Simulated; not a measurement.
# 3 C2H6 + 3 HCl in a periodic box: molecular dynamics, part 2 of 3

The plan is to see how the packed molecules move, order and perhaps react. The start is relaxed first. Runs: 30 steps of 0.5 fs under a Langevin thermostat at 500 K; 60 steps of 0.5 fs at constant energy, with velocities drawn for 500 K. The molecules were packed at random to 0.702 g/cm³.

DFT r2SCAN, plane waves, PAW, scalar-relativistic, no spin polarisation. Earlier steps stand in the parts before.

## Step 6: Frames and traces

The trajectory, every 3 steps (energies from step 0); msd is the mean square displacement from the start, the centre of mass held:

```csv
time (fs),T (K),potential energy change (meV/atom),msd H (Å²),msd C (Å²),msd Cl (Å²)
0.0,483,0.0,0.000,0.000,0.000
1.5,398,14.2,0.003,0.000,0.000
3.0,290,27.3,0.008,0.001,0.000
4.5,276,22.4,0.013,0.002,0.000
6.0,259,23.1,0.017,0.003,0.000
7.5,246,27.9,0.021,0.004,0.001
9.0,272,25.8,0.025,0.006,0.001
10.5,353,15.4,0.029,0.008,0.002
12.0,390,13.6,0.036,0.010,0.002
13.5,282,24.0,0.046,0.013,0.003
15.0,270,25.0,0.055,0.016,0.003
```

time (fs), T (K) and a bar:
```
      0.0        483 ##############################
      0.5        468 ############################
      1.5        398 ###################
      2.0        347 #############
      2.5        310 #########
      3.5        281 #####
      4.0        272 ####
      4.5        276 ####
      5.0        274 ####
      6.0        259 ##
      6.5        255 ##
      7.0        242 
      8.0        253 #
      8.5        253 #
      9.0        272 ####
     10.0        319 ##########
     10.5        353 ##############
     11.0        376 #################
     11.5        388 ##################
     12.5        349 #############
     13.0        310 ########
     13.5        282 #####
     14.5        263 ###
     15.0        270 ###
```

Pair distribution over the second half of the run:

| r (Å) | g H–H | g C–H | g H–Cl |
| --- | --- | --- | --- |
| 0.68 | 0.00 | 0.00 | 0.00 |
| 0.84 | 0.00 | 0.00 | 0.00 |
| 1.00 | 0.00 | 12.99 | 0.00 |
| 1.16 | 0.00 | 15.37 | 1.67 |
| 1.32 | 0.00 | 0.00 | 5.14 |
| 1.48 | 0.00 | 0.00 | 0.00 |
| 1.64 | 1.60 | 0.00 | 0.00 |
| 1.80 | 4.72 | 0.00 | 0.00 |
| 1.96 | 0.58 | 0.10 | 0.00 |
| 2.12 | 0.33 | 4.98 | 0.00 |
| 2.28 | 0.74 | 2.07 | 0.00 |
| 2.44 | 1.81 | 0.26 | 0.00 |
| 2.60 | 2.09 | 0.10 | 0.00 |
| 2.76 | 0.61 | 0.37 | 0.79 |
| 2.92 | 0.88 | 0.56 | 2.41 |
| 3.08 | 1.21 | 0.54 | 1.13 |
| 3.24 | 0.53 | 0.44 | 1.27 |
| 3.40 | 0.61 | 0.31 | 0.78 |
| 3.56 | 0.60 | 0.44 | 0.88 |
| 3.72 | 0.93 | 0.69 | 1.67 |

First peaks of g(r) (not always the tallest), and, where a minimum follows, the mean number of second-named atoms round a first-named one up to the next minimum:

```csv
pair,peak (Å),height,minimum (Å),neighbours
H–H,1.80,4.7,2.20,2.0
C–H,1.08,26.4,1.32,3.0
H–Cl,1.32,5.1,1.48,0.1
```

## Step 7: Snapshots as a file

Positions (Å) and forces (eV/Å):

```xyz
30
Lattice="7.785 0.000 0.000 0.000 7.785 0.000 0.000 0.000 7.785" Properties=species:S:1:pos:R:3:forces:R:3 pbc="T T T" time_fs=5.0 T=274 dE=0.6432
C     4.823    3.273    1.209   -0.452    0.204    0.734
C     6.250    3.758    1.342   -0.485   -0.171    0.772
H     4.594    2.514    1.971    0.154   -0.266   -0.583
H     4.172    4.096    1.516   -0.237    0.108   -0.455
H     4.590    2.962    0.182   -0.046   -0.091    0.581
H     6.367    4.568    0.641    0.684   -0.015   -0.370
H     6.384    4.193    2.346    0.135   -0.193   -0.254
H     6.914    2.902    1.230    0.409    0.388   -0.281
C     6.152   -0.194    5.494   -0.218    1.383    0.349
C     5.703    0.827    4.429   -1.493   -0.268    1.009
H     5.318   -0.393    6.165   -0.175   -0.161    0.029
H     6.441   -1.109    5.023    0.449   -0.617   -0.079
H     6.960    0.240    6.125   -0.342   -0.443   -0.628
H     6.474    0.955    3.691    0.511    0.890    0.031
H     4.881    0.401    3.837   -0.025   -0.101    0.242
H     5.235    1.731    4.943    1.165   -0.733   -1.004
C     2.797    0.871    7.787    1.270    0.152   -0.656
C     1.754   -0.169    7.475    0.508    0.252   -0.451
H     3.138    1.224    6.809   -0.072    0.911    0.279
H     2.475    1.643    8.481   -0.306    0.317   -0.445
H     3.733    0.521    8.235   -0.368   -0.584    0.116
H     1.410   -0.506    8.447   -0.616   -0.725   -0.471
H     0.988    0.304    6.831    0.046   -0.348    0.759
H     2.227   -0.923    6.806   -0.442   -0.018    0.811
Cl    1.826    6.285    3.352   -0.600   -0.756   -0.629
H     1.187    5.375    2.639    0.526    0.794    0.618
Cl    6.214    7.380    1.335   -0.040    0.104    0.237
H     6.389    7.186    0.084    0.026   -0.017   -0.206
Cl    3.701    4.172    5.572    0.150   -0.061   -0.083
H     2.734    4.888    5.997   -0.115    0.062    0.030
30
Lattice="7.785 0.000 0.000 0.000 7.785 0.000 0.000 0.000 7.785" Properties=species:S:1:pos:R:3:forces:R:3 pbc="T T T" time_fs=10.0 T=319 dE=0.5686
C     4.862    3.265    1.218   -0.322    1.286    0.634
C     6.283    3.760    1.361   -0.268    1.071   -0.199
H     4.678    2.483    1.919   -0.267   -0.730    0.489
H     4.177    4.110    1.484    0.332   -0.647   -0.285
H     4.607    2.930    0.238   -0.033   -0.253   -0.654
H     6.427    4.594    0.648    0.321   -0.593    0.143
H     6.357    4.242    2.341    0.347   -0.252    0.030
H     7.032    2.981    1.245    0.060    0.073   -0.049
C     6.199   -0.210    5.518   -1.440    0.091   -1.587
C     5.691    0.805    4.443    0.625   -3.047   -2.109
H     5.354   -0.325    6.186   -0.143   -0.445    0.296
H     6.454   -1.188    5.052    0.064    0.739    0.535
H     6.981    0.239    6.072    1.016    0.149    0.402
H     6.504    1.052    3.700   -0.798    0.058    0.917
H     4.878    0.275    3.816    1.054    0.857    0.940
H     5.261    1.637    4.900   -0.511    1.558    0.542
C     2.791    0.899    7.770    0.599    1.360   -0.355
C     1.725   -0.151    7.522    0.658    0.810    0.166
H     3.068    1.308    6.780   -0.080    0.157    0.399
H     2.505    1.776    8.414   -0.043   -0.935   -0.575
H     3.737    0.526    8.163   -0.247   -0.286    0.260
H     1.327   -0.502    8.470   -0.192   -0.375   -0.352
H     0.986    0.311    6.880   -0.512   -0.089    0.213
H     2.205   -0.895    6.899   -0.150   -0.688    0.191
Cl    1.808    6.262    3.339    0.942    1.468    1.146
H     1.231    5.420    2.663   -1.013   -1.434   -1.147
Cl    6.207    7.374    1.325    0.003    0.095    0.019
H     6.542    7.169    0.100   -0.049    0.012    0.022
Cl    3.694    4.182    5.561    0.251   -0.125   -0.092
H     2.685    4.824    5.995   -0.203    0.115    0.060
30
Lattice="7.785 0.000 0.000 0.000 7.785 0.000 0.000 0.000 7.785" Properties=species:S:1:pos:R:3:forces:R:3 pbc="T T T" time_fs=15.0 T=270 dE=0.7512
C     4.899    3.257    1.234    0.135   -2.038   -1.039
C     6.310    3.763    1.386    1.138    0.597   -0.385
H     4.710    2.367    1.854    0.133    0.489    0.315
H     4.221    4.031    1.494   -0.773    0.641    0.283
H     4.595    2.851    0.239    0.658    0.736    0.428
H     6.598    4.547    0.677   -0.614    0.112   -0.140
H     6.374    4.264    2.352    0.316   -0.217    0.174
H     7.167    3.078    1.245   -0.794   -0.347    0.467
C     6.219   -0.223    5.523   -0.191    2.458    1.302
C     5.675    0.744    4.444    1.420    1.781    2.288
H     5.388   -0.295    6.247    0.475   -0.482   -0.092
H     6.475   -1.167    5.129    0.289   -1.064   -0.388
H     7.118    0.216    6.099   -1.382   -0.594   -1.097
H     6.451    1.110    3.808    0.719    0.045   -0.586
H     4.982    0.257    3.849   -1.680   -0.817   -1.069
H     5.258    1.697    4.912    0.155   -1.385   -0.510
C     2.790    0.925    7.749   -0.560    0.364   -0.775
C     1.711   -0.136    7.571    0.198   -0.159   -0.670
H     2.978    1.428    6.794    0.258   -0.606   -0.270
H     2.516    1.804    8.303   -0.414    0.018    1.021
H     3.703    0.515    8.121    0.586   -0.127    0.341
H     1.242   -0.576    8.450    0.433    0.307    0.294
H     0.904    0.298    6.982    0.053   -0.181   -0.095
H     2.162   -0.968    6.991   -0.415    0.344    0.149
Cl    1.793    6.240    3.325   -0.849   -1.077   -0.966
H     1.143    5.359    2.548    0.769    1.097    0.987
Cl    6.197    7.371    1.321    0.118    0.030   -0.172
H     6.730    7.149    0.163   -0.227    0.083    0.229
Cl    3.676    4.185    5.541   -0.104    0.070    0.086
H     2.649    4.774    6.041    0.150   -0.078   -0.113
```

Reading of run 1. Against a set 500 K the second half averages 307 K with a spread of 49 K (in equilibrium 30 atoms would scatter by about 75 K, over a far longer run); 22 meV/atom has gone into potential energy, and a thermostat that acts over some 50 fs has not made it up in 15 fs. Over the second half H atoms stand 0.2 Å (root mean square) from where they began, and the farthest move is 0.6 Å.

## Step 8: Run 2

60 steps of 0.5 fs at constant energy, with velocities drawn for 500 K, starting from the last frame of an earlier run, with new velocities.

Input file input.yaml:

```yaml
crystal:
  lattice:
    - [7.785443, 0.0, 0.0]
    - [0.0, 7.785443, 0.0]
    - [0.0, 0.0, 7.785443]
  atoms:
    - { symbol: C, position: [0.62925777, 0.4184001, 0.15855326] }
    - { symbol: C, position: [0.81045283, 0.48329272, 0.1780155] }
    - { symbol: H, position: [0.6049357, 0.30401875, 0.23818514] }
    - { symbol: H, position: [0.54215696, 0.51780691, 0.19192045] }
    - { symbol: H, position: [0.5901441, 0.36622431, 0.03069806] }
    - { symbol: H, position: [0.84750138, 0.58401055, 0.08696986] }
    - { symbol: H, position: [0.81869118, 0.54772916, 0.30212383] }
    - { symbol: H, position: [0.920616, 0.39528571, 0.15994188] }
    - { symbol: C, position: [0.79876521, -0.02858693, 0.70941238] }
    - { symbol: C, position: [0.72889346, 0.09556276, 0.57074174] }
    - { symbol: H, position: [0.69206692, -0.03794648, 0.8024071] }
    - { symbol: H, position: [0.83173172, -0.14991345, 0.65878305] }
    - { symbol: H, position: [0.91422617, 0.02774087, 0.783374] }
    - { symbol: H, position: [0.82858377, 0.14252045, 0.4890747] }
    - { symbol: H, position: [0.63990519, 0.03299053, 0.49442184] }
    - { symbol: H, position: [0.67536758, 0.21793599, 0.63094385] }
    - { symbol: C, position: [0.35835604, 0.11879569, 0.9953601] }
    - { symbol: C, position: [0.21978612, -0.01750848, 0.97248707] }
    - { symbol: H, position: [0.38255923, 0.18338303, 0.87265082] }
    - { symbol: H, position: [0.32317626, 0.2317245, 1.06646261] }
    - { symbol: H, position: [0.47564002, 0.06619876, 1.04305797] }
    - { symbol: H, position: [0.15947313, -0.07397428, 1.08533548] }
    - { symbol: H, position: [0.11607317, 0.03826584, 0.89682558] }
    - { symbol: H, position: [0.27768149, -0.12427536, 0.89793594] }
    - { symbol: Cl, position: [0.2303479, 0.80151047, 0.42711804] }
    - { symbol: H, position: [0.14681965, 0.6883066, 0.32733258] }
    - { symbol: Cl, position: [0.79596759, 0.94680393, 0.16966157] }
    - { symbol: H, position: [0.8644355, 0.91828687, 0.02091129] }
    - { symbol: Cl, position: [0.47220401, 0.53751309, 0.71173166] }
    - { symbol: H, position: [0.34021386, 0.61314373, 0.77594262] }
basis:
  ecutwfc: 500.0
kpoints:
  mp_grid: { grid: [1, 1, 1] }
hamiltonian:
  xc: r2scan
scf:
  occupations: { method: fermi_dirac, width: 0.05 }
  lower_state_search: "off"
md:
  timestep: 0.5
  n_steps: 60
  ensemble: nve
  temperature: 500.0
  initial_velocities: maxwell_boltzmann
  seed: 194459
```

The run is started by

```
$ dft run input.yaml --threads 1 --pin off --max-ram 3072MiB --backend cpu --events-out ev --progress --plain --runs-dir out
```

The program printed, cut to the lines that bear on the results:

```text
Warning: md: disabling space-group detection — thermal motion breaks the input geometry's symmetry, so no spatial operation reduces the k-mesh or symmetrises the density; time reversal is kept, so that k and −k are solved as one point where they differ and the mesh holds both, and exact [...]
Warning: RAYON_NUM_THREADS=1 ignored (pool sized by the plan → 1); use --threads N
[...]
Pseudopotentials: kind: paw
Pseudopotential: C, paw, valence charge 4, recommended cutoff 500 eV (meta_gga), C.paw
Pseudopotential: H, paw, valence charge 1, recommended cutoff 500 eV (meta_gga), H.paw
[...]
Symmetry: 1 space group operations
k-points: 1
[...]
SCF iter   1: F=-5102.643400 eV  HF=-5103.314217 eV  |F-HF|=6.71e-1  |Δ(HF+E_count)|=         —  Δρ=4.32e-3  dr2=1.57e-1  dr2_τ=1.56e0  ethr=1.77e-3  ⟨swp⟩=6.0  Hψ=310  notcnv=0  defer=13
[...]
md step     0: t =     0.00 fs  T =   500.0 K  F+E_penalty+E_count = -5102.71747707 eV  E_kin = 1.874270 eV  conserved = -5100.84320709 eV  (8 SCF iters)
[...]
md step     2: t =     1.00 fs  T =   491.4 K  F+E_penalty+E_count = -5102.68362250 eV  E_kin = 1.842002 eV  conserved = -5100.84162068 eV  (7 SCF iters)
[...]
md step     3: t =     1.50 fs  T =   489.0 K  F+E_penalty+E_count = -5102.67406360 eV  E_kin = 1.833082 eV  conserved = -5100.84098187 eV  (7 SCF iters)
```

## Step 9: The output, continued: dynamics from the last frame of the run before

The log, continued, cut to the lines that bear on the results:

```text
md step     4: t =     2.00 fs  T =   491.6 K  F+E_penalty+E_count = -5102.68378417 eV  E_kin = 1.842857 eV  conserved = -5100.84092679 eV  (7 SCF iters)
[...]
md step    18: t =     9.00 fs  T =   447.1 K  F+E_penalty+E_count = -5102.51827589 eV  E_kin = 1.676108 eV  conserved = -5100.84216741 eV  (4 SCF iters)
[...]
  atom   4  H      0.10844305     0.89572452     0.09003409
  atom   5  H      0.78098707    -0.10770830     1.28902860
  atom   6  H      1.08997246    -0.54615578    -0.43390118
  atom   7  H     -0.69129964     0.09640365    -2.01637963
  atom   8  H      0.09838638     0.21803769    -0.45368708
[...]
--- MD trajectory: 60 steps, t = 0.0 → 30.0 fs ---
  final state: T = 394.5 K   F+E_penalty+E_count = -5102.31975367 eV   E_kin = 1.478765 eV
  conserved energy: peak-to-peak 4.477e-3 eV (1.492e-4 eV/atom) over 30.0 fs
```

Run time: 15 min. Hardware: 1 thread of Intel Xeon Platinum 8488C (Sapphire Rapids), shared host; peak memory 1.4 GiB.

## Step 10: The trajectory

The trajectory, every 4 steps (energies from step 0); msd is the mean square displacement from the start, the centre of mass held:

```
time (fs)  T (K)  potential energy change (meV/atom)  total energy change (meV/atom)  msd H (Å²)  msd C (Å²)  msd Cl (Å²)
      0.0    500                                 0.0                            0.00       0.000       0.000        0.000
      2.0    492                                 1.1                            0.08       0.005       0.000        0.000
      4.0    516                                -2.0                           -0.04       0.017       0.002        0.001
      6.0    445                                 7.0                            0.08       0.034       0.004        0.001
      8.0    426                                 9.3                            0.07       0.051       0.006        0.002
     10.0    466                                 4.2                            0.00       0.068       0.009        0.003
     12.0    465                                 4.4                            0.06       0.088       0.012        0.005
     14.0    496                                 0.5                            0.02       0.112       0.015        0.007
     16.0    498                                 0.2                           -0.02       0.140       0.020        0.009
     18.0    421                                10.0                            0.10       0.168       0.025        0.011
     20.0    428                                 9.1                            0.04       0.195       0.030        0.014
     22.0    441                                 7.3                            0.02       0.225       0.035        0.017
     24.0    440                                 7.6                            0.08       0.258       0.041        0.020
     26.0    482                                 2.2                           -0.04       0.294       0.048        0.023
     28.0    427                                 9.1                            0.06       0.335       0.057        0.027
     30.0    394                                13.3                            0.07       0.374       0.066        0.030
```

time (fs), T (K) and a bar:
```
      0.0        500 ##########################
      1.5        489 #######################
      2.5        499 ##########################
      4.0        516 ##############################
      5.0        488 #######################
      6.5        429 #########
      8.0        426 ########
      9.0        447 #############
     10.5        470 ###################
     11.5        468 ##################
     13.0        472 ###################
     14.5        508 ############################
     15.5        511 #############################
     17.0        457 ###############
     18.5        413 #####
     19.5        419 ######
     21.0        442 ############
     22.0        441 ############
     23.5        435 ##########
     25.0        464 #################
     26.0        482 ######################
     27.5        449 #############
     28.5        409 ###
     30.0        394
```

Pair distribution over the second half of the run:

| r (Å) | g H–H | g C–H | g H–Cl |
| --- | --- | --- | --- |
| 0.68 | 0.00 | 0.00 | 0.00 |
| 0.84 | 0.00 | 0.00 | 0.00 |
| 1.00 | 0.00 | 12.07 | 0.00 |
| 1.16 | 0.00 | 16.03 | 1.60 |
| 1.32 | 0.00 | 0.00 | 5.19 |
| 1.48 | 0.00 | 0.00 | 0.00 |
| 1.64 | 2.01 | 0.00 | 0.00 |
| 1.80 | 4.27 | 0.00 | 0.00 |
| 1.96 | 0.62 | 0.37 | 0.00 |
| 2.12 | 0.32 | 4.50 | 0.00 |
| 2.28 | 0.77 | 2.29 | 0.02 |
| 2.44 | 1.74 | 0.00 | 0.52 |
| 2.60 | 1.47 | 0.46 | 0.61 |
| 2.76 | 1.08 | 0.24 | 0.33 |
| 2.92 | 0.74 | 0.44 | 2.04 |
| 3.08 | 1.13 | 0.65 | 1.09 |
| 3.24 | 0.78 | 0.47 | 1.07 |
| 3.40 | 0.78 | 0.14 | 0.74 |
| 3.56 | 0.72 | 0.48 | 1.09 |
| 3.72 | 0.67 | 0.70 | 1.43 |

First peaks of g(r) (not always the tallest), and, where a minimum follows, the mean number of second-named atoms round a first-named one up to the next minimum:

| pair | peak (Å) | height | minimum (Å) | neighbours |
| --- | --- | --- | --- | --- |
| H–H | 1.80 | 4.3 | 2.12 | 1.9 |
| C–H | 1.08 | 24.7 | 1.32 | 3.0 |
| H–Cl | 1.32 | 5.2 | 1.48 | 0.1 |

(Part 2 of 3 ends here.)
